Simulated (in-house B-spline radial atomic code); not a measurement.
# Excited states and polarisability of Cf³⁶⁺ by several methods

Aim: excitation energies, oscillator strengths, polarisability and C6 of Cf³⁶⁺ by linear response on several mean fields, with the cost of each.

Program: in-house B-spline radial atomic code version 1. Level of theory: linear response of a closed shell, each method with its own adiabatic kernel; non-relativistic; B-spline basis; no spin-orbit coupling, no double excitations; only terms of natural parity, (−1)^L, with L up to 3 are computed. These are calculated values, not measurements, unless marked.

### 1 The atom as given

* element: californium (Z = 98)
* charge: +36
* configuration: [Kr] 4d10 4f14 5s2
* runs: TDHF; PBE; HSE06; LDA (VWN5); BLYP; BP86

Outer shells as boxes (Hund's rule):

Cf³⁶⁺
```
[Kr] core
4d [↑↓][↑↓][↑↓][↑↓][↑↓]
4f [↑↓][↑↓][↑↓][↑↓][↑↓][↑↓][↑↓]
5s [↑↓]
```

Rows of excitations, here in order of energy, give L, multiplicity, 0 for full response or 1 for Tamm-Dancoff, hole, particle, weight of that channel, energy (hartree) and multipole strength; threshold is minus the highest occupied level of the method. polarisability lists the dipole (1), quadrupole (2) and octupole (3) values; f_sum adds the dipole strengths of the shells that respond, at most the outer three principal shells; real and imaginary give α at real and imaginary frequencies.

### 2 TDHF

The run's settings:

```ini
Z = 98
electrons = 62.0
configuration = [Kr] 4d10 4f14 5s2
hamiltonian = nr
method = hf
box_radius = 3.48
intervals = 52
```

Started as:

```bash
python run_td.py task.json out
```

The settings of every run stand in task.json; they run in order.

From the run's result record (rounded, not every field):

```text
status: converged
c6 [hartree bohr^6]: 0.07873474
f_sum: 56.988
imaginary [hartree, bohr^3]:
  u: [0.0, 6.75, 15.8, 27.0, 45.0, 67.5, 101.0, 158.0, 225.0, 338.0, 563.0, 1130.0]
  alpha: [0.169854, 0.0394282, 0.0207286, 0.0143847, 0.0090463, 0.00558576, 0.00316643, 0.00156561, 0.000863665, 0.000421423, 0.00016445, 4.31506e-05]
real [hartree, bohr^3]: {"omega": [0.267, 0.666, 1.07, 1.47, 1.87, 2.13, 2.4], "alpha": [0.171374, 0.179841, 0.198661, 0.235387, 0.31514, 0.434626, 0.811423]}
excitations:
  - [1, 3, 0, "5s", "5p", 1.0, 2.04414, 0.0]
  - [1, 3, 1, "5s", "5p", 1.0, 2.0725, 0.0]
  - [1, 1, 0, "5s", "5p", 0.997, 2.66566, 1.0649]
  - [1, 1, 1, "5s", "5p", 0.999, 2.70797, 1.267]
  - [2, 3, 0, "5s", "5d", 1.0, 6.58897, 0.0]
  - [2, 3, 1, "5s", "5d", 1.0, 6.59129, 0.0]
  - [2, 1, 0, "5s", "5d", 1.0, 6.88228, 0.96517]
  - [2, 1, 1, "5s", "5d", 1.0, 6.88841, 0.99987]
  - [3, 3, 0, "5s", "5f", 1.0, 12.2159, 0.0]
  - [3, 3, 1, "5s", "5f", 1.0, 12.2168, 0.0]
  - [3, 1, 0, "5s", "5f", 1.0, 12.3795, 0.76624]
  - [3, 1, 1, "5s", "5f", 1.0, 12.3812, 0.77392]
  - [2, 3, 0, "4f", "5p", 1.0, 17.2945, 0.0]
  - [2, 3, 1, "4f", "5p", 1.0, 17.2964, 0.0]
  - [2, 1, 0, "4f", "5p", 1.0, 17.4137, 0.13439]
  - [2, 1, 1, "4f", "5p", 1.0, 17.4155, 0.13701]
  - [0, 3, 0, "5s", "6s", 1.0, 17.4348, 0.0]
  - [0, 3, 1, "5s", "6s", 1.0, 17.4352, 0.0]
  - [0, 1, 0, "5s", "6s", 0.999, 17.5738, 0.0]
  - [0, 1, 1, "5s", "6s", 0.999, 17.5772, 0.0]
  - [1, 3, 0, "5s", "6p", 1.0, 18.7215, 0.0]
  - [1, 3, 1, "5s", "6p", 1.0, 18.7217, 0.0]
  - [1, 1, 0, "5s", "6p", 1.0, 18.784, 0.50172]
  - [1, 1, 1, "5s", "6p", 1.0, 18.7861, 0.47807]
  - [2, 3, 0, "5s", "6d", 1.0, 20.9596, 0.0]
  - [2, 3, 1, "5s", "6d", 1.0, 20.9598, 0.0]
  - [2, 1, 0, "5s", "6d", 1.0, 20.9987, 0.47565]
  - [2, 1, 1, "5s", "6d", 1.0, 20.9994, 0.4705]
  - [1, 3, 0, "4f", "5d", 0.998, 21.7393, 0.0]
  - [1, 3, 1, "4f", "5d", 0.998, 21.742, 0.0]
  - "... 66 more rows left out ..."
polarisability [au]: {"1": 0.1698544, "2": 0.02477955, "3": 0.00663444}
threshold [hartree]: 46.44712
highest [hartree]: ["5s", -46.44712]
lowest_empty [hartree]: -42.92131
responding_from_n: 3
orbital_gaps [hartree]: {"5s-6s": 18.50765, "5s-5p": 3.525809, "5s-5d": 8.023643, "5s-5f": 13.6232}
```

Wall time 3.7 s (1 thread of Arm Neoverse N1, shared host); peak memory 0.16 GiB.

Lowest ¹P state: 5s→5p ¹P at 72.536 eV, oscillator strength 1.06. Without spin-orbit coupling the levels of so heavy an atom are a model. α = 0.1699 bohr³.

The same in eV, as far as full and Tamm-Dancoff orders agree and the box is not felt:

```tsv
state	weight	full (eV)	Tamm-Dancoff (eV)	f
5s→5p ³P	1.00	55.624	56.395	-
5s→5p ¹P	1.00	72.536	73.688	1.06
5s→5d ³D	1.00	179.30	179.36	-
5s→5d ¹D	1.00	187.28	187.44	-
5s→5f ³F	1.00	332.41	332.44	-
5s→5f ¹F	1.00	336.86	336.91	-
4f→5p ³D	1.00	470.61	470.66	-
4f→5p ¹D	1.00	473.85	473.90	-
5s→6s ³S	1.00	474.43	474.44	-
5s→6s ¹S	1.00	478.21	478.30	-
5s→6p ³P	1.00	509.44	509.44	-
5s→6p ¹P	1.00	511.14	511.20	0.502
5s→6d ³D	1.00	570.34	570.35	-
5s→6d ¹D	1.00	571.40	571.42	-
```

### 3 PBE

The settings differ from step 2 so:

```diff
@@ -4,3 +4,3 @@
 hamiltonian = nr
-method = hf
+method = pbe,pbe
 box_radius = 3.48
```

Results of the run:

```text
status: converged
c6 [hartree bohr^6]: 0.06969685
f_sum: 56.9744
excitations:
  - [1, 3, 0, "5s", "5p", 1.0, 2.25176, 0.0]
  - [1, 3, 1, "5s", "5p", 1.0, 2.25566, 0.0]
  - [1, 1, 0, "5s", "5p", 0.998, 2.80713, 1.0448]
  - [1, 1, 1, "5s", "5p", 0.999, 2.87303, 1.3316]
  - [2, 3, 0, "5s", "5d", 1.0, 6.56818, 0.0]
  - [2, 3, 1, "5s", "5d", 1.0, 6.56994, 0.0]
  - [2, 1, 0, "5s", "5d", 1.0, 6.84383, 0.94351]
  - [2, 1, 1, "5s", "5d", 1.0, 6.84915, 0.97563]
  - "... 88 more rows left out ..."
polarisability [au]: {"1": 0.1528376, "2": 0.02462218, "3": 0.006583355}
threshold [hartree]: 46.07381
highest [hartree]: ["5s", -46.07381]
lowest_empty [hartree]: -43.69534
orbital_gaps [hartree]: {"5s-6s": 17.5876, "5s-5p": 2.378474, "5s-5d": 6.698719, "5s-5f": 12.27424}
```

It took 3 s on 1 thread of Arm Neoverse N1, shared host; peak memory 0.17 GiB.

Lowest ¹P state: 5s→5p ¹P at 76.386 eV, oscillator strength 1.04. Without spin-orbit coupling the levels of so heavy an atom are a model. α = 0.1528 bohr³.

### 4 HSE06

The settings differ from step 3 so:

```diff
@@ -4,3 +4,3 @@
 hamiltonian = nr
-method = pbe,pbe
+method = hse06
 box_radius = 3.48
```

Results of the run:

```text
status: converged
c6 [hartree bohr^6]: 0.07244
f_sum: 56.9776
excitations:
  - [1, 3, 0, "5s", "5p", 1.0, 2.19101, 0.0]
  - [1, 3, 1, "5s", "5p", 1.0, 2.19974, 0.0]
  - [1, 1, 0, "5s", "5p", 0.997, 2.76002, 1.0506]
  - [1, 1, 1, "5s", "5p", 0.999, 2.81665, 1.308]
  - [2, 3, 0, "5s", "5d", 1.0, 6.56589, 0.0]
  - [2, 3, 1, "5s", "5d", 1.0, 6.56804, 0.0]
  - [2, 1, 0, "5s", "5d", 1.0, 6.84171, 0.94892]
  - [2, 1, 1, "5s", "5d", 1.0, 6.84698, 0.97905]
  - [3, 3, 0, "5s", "5f", 1.0, 12.1534, 0.0]
  - [3, 3, 1, "5s", "5f", 1.0, 12.1546, 0.0]
  - [3, 1, 0, "5s", "5f", 1.0, 12.3016, 0.74824]
  - [3, 1, 1, "5s", "5f", 1.0, 12.3025, 0.75077]
  - [2, 3, 0, "4f", "5p", 1.0, 16.9321, 0.0]
  - [2, 3, 1, "4f", "5p", 1.0, 16.9328, 0.0]
  - [2, 1, 0, "4f", "5p", 1.0, 17.0436, 0.12755]
  - [2, 1, 1, "4f", "5p", 1.0, 17.045, 0.1295]
  - "... 80 more rows left out ..."
polarisability [au]: {"1": 0.1580956, "2": 0.02472745, "3": 0.006594739}
threshold [hartree]: 46.17345
highest [hartree]: ["5s", -46.17345]
lowest_empty [hartree]: -43.53446
orbital_gaps [hartree]: {"5s-6s": 17.80649, "5s-5p": 2.638986, "5s-5d": 7.006918, "5s-5f": 12.59103}
```

It took 4.6 s on 1 thread of Arm Neoverse N1, shared host; peak memory 0.17 GiB.

The first dipole-allowed state is 5s→5p ¹P, 75.104 eV (f = 1.05). Without spin-orbit coupling the levels of so heavy an atom are a model. α = 0.1581 bohr³.

### 5 LDA (VWN5)

The settings differ from step 4 so:

```diff
@@ -4,3 +4,3 @@
 hamiltonian = nr
-method = hse06
+method = lda,vwn
 box_radius = 3.48
```

Results of the run:

```text
status: converged
c6 [hartree bohr^6]: 0.0702465
f_sum: 56.9758
excitations:
  - [1, 3, 0, "5s", "5p", 1.0, 2.23728, 0.0]
  - [1, 3, 1, "5s", "5p", 1.0, 2.24154, 0.0]
  - [1, 1, 0, "5s", "5p", 0.998, 2.78858, 1.0409]
  - [1, 1, 1, "5s", "5p", 0.999, 2.85277, 1.3202]
  - [2, 3, 0, "5s", "5d", 1.0, 6.55735, 0.0]
  - [2, 3, 1, "5s", "5d", 1.0, 6.559, 0.0]
  - [2, 1, 0, "5s", "5d", 1.0, 6.82491, 0.93883]
  - [2, 1, 1, "5s", "5d", 1.0, 6.83024, 0.96913]
  - [3, 3, 0, "5s", "5f", 1.0, 12.1415, 0.0]
  - [3, 3, 1, "5s", "5f", 1.0, 12.1425, 0.0]
  - [3, 1, 0, "5s", "5f", 1.0, 12.2796, 0.7379]
  - [3, 1, 1, "5s", "5f", 1.0, 12.2804, 0.73979]
  - [2, 3, 0, "4f", "5p", 1.0, 16.785, 0.0]
  - [2, 3, 1, "4f", "5p", 1.0, 16.7853, 0.0]
  - [2, 1, 0, "4f", "5p", 1.0, 16.8938, 0.12475]
  - [2, 1, 1, "4f", "5p", 1.0, 16.8955, 0.1269]
  - "... 80 more rows left out ..."
polarisability [au]: {"1": 0.1541078, "2": 0.02463798, "3": 0.006552054}
threshold [hartree]: 46.1131
highest [hartree]: ["5s", -46.1131]
lowest_empty [hartree]: -43.74151
orbital_gaps [hartree]: {"5s-6s": 17.67538, "5s-5p": 2.371593, "5s-5d": 6.688019, "5s-5f": 12.26727}
```

It took 2.7 s on 1 thread of Arm Neoverse N1, shared host; peak memory 0.17 GiB.

The first dipole-allowed state is 5s→5p ¹P, 75.881 eV (f = 1.04). Without spin-orbit coupling the levels of so heavy an atom are a model. α = 0.1541 bohr³.

### 6 BLYP

The settings differ from step 5 so:

```diff
@@ -4,3 +4,3 @@
 hamiltonian = nr
-method = lda,vwn
+method = b88,lyp
 box_radius = 3.48
```

Results of the run:

```text
status: converged
c6 [hartree bohr^6]: 0.07000591
f_sum: 56.9745
excitations:
  - [1, 3, 0, "5s", "5p", 1.0, 2.21021, 0.0]
  - [1, 3, 1, "5s", "5p", 1.0, 2.21672, 0.0]
  - [1, 1, 0, "5s", "5p", 0.998, 2.80014, 1.0443]
  - [1, 1, 1, "5s", "5p", 0.999, 2.8651, 1.3281]
  - [2, 3, 0, "5s", "5d", 1.0, 6.52044, 0.0]
  - [2, 3, 1, "5s", "5d", 1.0, 6.52334, 0.0]
  - [2, 1, 0, "5s", "5d", 1.0, 6.83547, 0.9434]
  - [2, 1, 1, "5s", "5d", 1.0, 6.84072, 0.97501]
  - [3, 3, 0, "5s", "5f", 1.0, 12.0808, 0.0]
  - [3, 3, 1, "5s", "5f", 1.0, 12.0828, 0.0]
  - [3, 1, 0, "5s", "5f", 1.0, 12.2799, 0.74375]
  - [3, 1, 1, "5s", "5f", 1.0, 12.2807, 0.74655]
  - "... 84 more rows left out ..."
polarisability [au]: {"1": 0.1534498, "2": 0.024677, "3": 0.006597013}
threshold [hartree]: 46.08559
highest [hartree]: ["5s", -46.08559]
lowest_empty [hartree]: -43.70841
orbital_gaps [hartree]: {"5s-6s": 17.43595, "5s-5p": 2.377183, "5s-5d": 6.695752, "5s-5f": 12.26818}
```

Run time: 3.1 s. Hardware: 1 thread of Arm Neoverse N1, shared host; peak memory 0.17 GiB.

The first dipole-allowed state is 5s→5p ¹P, 76.196 eV (f = 1.04). Without spin-orbit coupling the levels of so heavy an atom are a model. α = 0.1534 bohr³.

### 7 BP86

The settings differ from step 6 so:

```diff
@@ -4,3 +4,3 @@
 hamiltonian = nr
-method = b88,lyp
+method = b88,p86
 box_radius = 3.48
```

Results of the run:

```text
status: converged
c6 [hartree bohr^6]: 0.07130843
f_sum: 56.9742
excitations:
  - [1, 3, 0, "5s", "5p", 1.0, 2.22953, 0.0]
  - [1, 3, 1, "5s", "5p", 1.0, 2.23489, 0.0]
  - [1, 1, 0, "5s", "5p", 0.998, 2.77501, 1.0455]
  - [1, 1, 1, "5s", "5p", 0.999, 2.83537, 1.3129]
  - [2, 3, 0, "5s", "5d", 1.0, 6.54718, 0.0]
  - [2, 3, 1, "5s", "5d", 1.0, 6.54961, 0.0]
  - [2, 1, 0, "5s", "5d", 1.0, 6.80532, 0.94332]
  - [2, 1, 1, "5s", "5d", 1.0, 6.81006, 0.96776]
  - [3, 3, 0, "5s", "5f", 1.0, 12.1167, 0.0]
  - [3, 3, 1, "5s", "5f", 1.0, 12.1184, 0.0]
  - [3, 1, 0, "5s", "5f", 1.0, 12.245, 0.74162]
  - [3, 1, 1, "5s", "5f", 1.0, 12.246, 0.73969]
  - [2, 3, 0, "4f", "5p", 1.0, 16.8248, 0.0]
  - [2, 3, 1, "4f", "5p", 1.0, 16.8254, 0.0]
  - [2, 1, 0, "4f", "5p", 1.0, 16.9332, 0.12495]
  - [2, 1, 1, "4f", "5p", 1.0, 16.9346, 0.12642]
  - "... 80 more rows left out ..."
polarisability [au]: {"1": 0.1560061, "2": 0.02483757, "3": 0.006598155}
threshold [hartree]: 46.07046
highest [hartree]: ["5s", -46.07046]
lowest_empty [hartree]: -43.69021
orbital_gaps [hartree]: {"5s-6s": 17.63888, "5s-5p": 2.380255, "5s-5d": 6.705267, "5s-5f": 12.28594}
```

Wall time 2.9 s (1 thread of Arm Neoverse N1, shared host); peak memory 0.17 GiB.

Lowest ¹P state: 5s→5p ¹P at 75.512 eV, oscillator strength 1.05. Without spin-orbit coupling the levels of so heavy an atom are a model. α = 0.1560 bohr³.

### 8 All runs together

```csv
run,threshold (eV),5s→5p ¹P (eV),"5s→5p ³P, Tamm-Dancoff (eV)",α (bohr³),C6 (hartree bohr⁶),time
TDHF,1263.9,72.536,56.395,0.1699,0.07873,3.7 s
PBE,1253.7,76.386,61.380,0.1528,0.06970,3 s
HSE06,1256.4,75.104,59.858,0.1581,0.07244,4.6 s
LDA (VWN5),1254.8,75.881,60.996,0.1541,0.07025,2.7 s
BLYP,1254.1,76.196,60.320,0.1534,0.07001,3.1 s
BP86,1253.6,75.512,60.815,0.1560,0.07131,2.9 s
```

What this shows: α runs from 0.153 (PBE) to 0.170 bohr³ (TDHF). The semilocal functionals put the threshold at 1253.6 to 1254.8 eV, under Hartree-Fock's 1263.9 eV, through self-interaction. The dearest run, HSE06, took 1.7 times as long as LDA (VWN5). Relativity is absent, so for an element this heavy the values are those of a model, not of the real ion. 
